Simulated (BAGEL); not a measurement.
# C3H2O (2-cyclopropen-1-one): HF/def2-SVPD (density fitting with cc-pvqz-jkfit)

Aim: the electronic atomisation energy of C3H2O (2-cyclopropen-1-one) at HF/def2-SVPD (density fitting with cc-pvqz-jkfit), from 4 runs. 

Program for the calculation: BAGEL 1.2.2.

3 further runs of the same task are left out: 3 set aside as unsound or not needed.

### 1 Starting point

C3H2O has 6 atoms, charge 0, and is taken as a singlet. As SMILES, `O=c1cc1`. Geometry: relaxed at PBE0-D4/def2-TZVP.

Bond lengths: O1–C2 1.196 Å, C2–C3 1.424 Å, C2–C4 1.424 Å, C3–C4 1.339 Å, C3–H5 1.083 Å, C4–H6 1.083 Å. Angles: O1–C2–C3 152.0°, O1–C2–C4 152.0°, C3–C2–C4 56.1°, C2–C3–C4 62.0°, C2–C4–C3 62.0°, C2–C3–H5 154.0°, C4–C3–H5 144.1°, C2–C4–H6 154.0°, C3–C4–H6 144.1°.

### 2 The energy at HF/def2-SVPD (density fitting with cc-pvqz-jkfit)

Input file job.json:

```json
{ "bagel": [

{
  "title": "molecule",
  "basis": "def2-svpd.json",
  "df_basis": "cc-pvqz-jkfit",
  "angstrom": true,
  "geometry": [
    { "atom": "O", "xyz": [      -0.019410,      -1.860760,       0.851810 ] },
    { "atom": "C", "xyz": [      -0.008060,      -0.772930,       0.353820 ] },
    { "atom": "C", "xyz": [       0.589100,       0.229390,      -0.462270 ] },
    { "atom": "C", "xyz": [      -0.581400,       0.509900,       0.123850 ] },
    { "atom": "H", "xyz": [       1.361720,       0.623210,      -1.110520 ] },
    { "atom": "H", "xyz": [      -1.341940,       1.271190,       0.243330 ] }
  ]
},

{
  "title": "hf"
},

{
  "title": "print",
  "file": "orbitals.molden",
  "orbitals": true
}

]}
```

The basis set def2-SVPD is read from a file made from the Basis Set Exchange's data (not shown).

Command:

```bash
$ BAGEL_NUM_THREADS=1 BAGEL job.json > job.out
```

The program printed:

```text
* using 1 threads per process

  ===============================================================
  ===============================================================

  *** Geometry ***

  { "atom" : "O", "xyz" : [     -0.036680,     -3.516327,      1.609688 ] },
  { "atom" : "C", "xyz" : [     -0.015231,     -1.460626,      0.668623 ] },
  { "atom" : "C", "xyz" : [      1.113238,      0.433484,     -0.873564 ] },
  { "atom" : "C", "xyz" : [     -1.098687,      0.963571,      0.234043 ] },
  { "atom" : "H", "xyz" : [      2.573278,      1.177696,     -2.098579 ] },
  { "atom" : "H", "xyz" : [     -2.535899,      2.402201,      0.459827 ] },

  Number of auxiliary basis functions:      526

  Since a DF basis is specified, we compute 2- and 3-index integrals:
    o Being stored without compression. Storage requirement is 0.041 GB

  Number of basis functions:       99
  Number of electrons      :       28

    * METHOD: MOLECULE                             0.30

  *** RHF ***

  === Nuclear Repulsion ===
    96.0394629520

      * DIIS with orbital gradients will be used.

  === RHF iteration (def2-svpd.json) ===
      0       -189.20123700          0.01798170           0.07
      1       -189.30426699          0.01456035           0.07
      2       -189.39596909          0.00211708           0.08
      3       -189.39823766          0.00064404           0.07
      4       -189.39847160          0.00014567           0.06
      5       -189.39850627          0.00005975           0.07
      6       -189.39851182          0.00002459           0.07
      7       -189.39851258          0.00000673           0.11
      8       -189.39851263          0.00000244           0.08
      9       -189.39851263          0.00000065           0.10
     10       -189.39851263          0.00000018           0.09
     11       -189.39851263          0.00000005           0.07
     12       -189.39851263          0.00000002           0.08
     13       -189.39851263          0.00000001           0.07
    * SCF iteration converged.

    * Permanent dipole moment:
           (   -0.018618,    -1.783674,     0.816522) a.u.

    * METHOD: HF                                   1.31

    * METHOD: PRINT                                0.03

  ===============================================================
```

It took 1.8 s on 1 thread of Arm Neoverse V1, shared host.

### 3 The C atom, same level

Input file input.json:

```json
{ "bagel" : [

{
  "title" : "molecule",
  "basis" : "def2-svpd.json",
  "df_basis" : "cc-pvqz-jkfit",
  "angstrom" : true,
  "geometry" : [
    { "atom" : "C", "xyz" : [    0.000000,    0.000000,    0.000000 ] }
  ]
},
{
  "title" : "uhf",
  "nopen" : 2
},
{
  "title" : "print",
  "file" : "orbitals.molden",
  "orbitals" : true
}

]}
```

The basis set def2-SVPD is read from a file made from the Basis Set Exchange's data (not shown).

Command:

```bash
$ BAGEL_NUM_THREADS=1 BAGEL input.json > input.out
```

The program printed:

```text
* using 1 threads per process

  ===============================================================
  ===============================================================

  *** Geometry ***

  { "atom" : "C", "xyz" : [      0.000000,      0.000000,      0.000000 ] },

  Number of auxiliary basis functions:      106

  Since a DF basis is specified, we compute 2- and 3-index integrals:
    o Being stored without compression. Storage requirement is 0.000 GB

  Number of basis functions:       20
  Number of electrons      :        6

    * METHOD: MOLECULE                             0.01

  *** Open-shell HF ***

  === Nuclear Repulsion ===
     0.0000000000

      * DIIS with orbital gradients will be used.

  === UHF iteration (def2-svpd.json) ===
      0        -37.62528528          0.01364638           0.01
      1        -37.64297137          0.00539702           0.01
      2        -37.64556354          0.00232442           0.01
      3        -37.64624029          0.00013516           0.01
      4        -37.64625248          0.00002642           0.01
      5        -37.64625330          0.00000530           0.01
      6        -37.64625335          0.00000032           0.01
      7        -37.64625335          0.00000002           0.00
      8        -37.64625335          0.00000001           0.00
    * SCF iteration converged.

    * S^2 (UHF) is 2.0102

    * Permanent dipole moment:
           (    0.000000,    -0.000000,    -0.000000) a.u.

    * METHOD: UHF                                  0.11

    * METHOD: PRINT                                0.00

  ===============================================================
```

Wall time 0.31 s (1 thread of Arm Neoverse V1, shared host).

### 4 The H atom, same level

Input file calc.json:

```json
{ "bagel" : [

{
  "title" : "molecule",
  "basis" : "def2-svpd.json",
  "df_basis" : "cc-pvqz-jkfit",
  "angstrom" : true,
  "geometry" : [
    { "atom" : "H", "xyz" : [       0.000000,       0.000000,       0.000000 ] }
  ]
},

{
  "title" : "uhf",
  "nopen" : 1
},

{
  "title" : "print",
  "file" : "orbitals.molden",
  "orbitals" : true
}

]}
```

The basis set def2-SVPD is read from a file made from the Basis Set Exchange's data (not shown).

Run the same way, it converges to -0.49928 Eh (log not shown).

### 5 The O atom

Input file input.json:

```json
{ "bagel" : [

{
  "title" : "molecule",
  "basis" : "def2-svpd.json",
  "df_basis" : "cc-pvqz-jkfit",
  "angstrom" : "true",
  "geometry" : [
    { "atom" : "O", "xyz" : [       0.000000,       0.000000,       0.000000 ] }
  ]
},

{ "title" : "uhf", "nopen" : 2 },

{ "title" : "print", "file" : "orbitals.molden", "orbitals" : "true" }

]}
```

The basis set def2-SVPD is read from a file made from the Basis Set Exchange's data (not shown).

Run the same way, it converges to -74.72424 Eh (log not shown).

### 6 What came out

At HF/def2-SVPD (density fitting with cc-pvqz-jkfit):

| quantity | value |
| --- | --- |
| molecule: total energy | -189.39851 Eh |
| molecule: dipole moment | 4.99 D |
| molecule: HOMO energy | -10.80 eV |
| molecule: LUMO energy | 2.35 eV |
| molecule: HOMO–LUMO gap | 13.15 eV |
| C atom: total energy | -37.64625 Eh |
| C atom: dipole moment | 0.00 D |
| C atom: ⟨S²⟩ | 2.010 |
| H atom: total energy | -0.49928 Eh |
| H atom: dipole moment | 0.00 D |
| H atom: ⟨S²⟩ | 0.750 |
| O atom: total energy | -74.72424 Eh |
| O atom: dipole moment | 0.00 D |
| O atom: ⟨S²⟩ | 2.009 |
| electronic atomisation energy | 20.054 eV |

Taking the molecule apart into free atoms costs 20.05 eV (1935 kJ/mol), before zero-point energy and without spin-orbit coupling. Hartree–Fock lacks the correlation of the bonding pairs, which as a rule makes this value much too low; in minimal bases other errors can mask that.
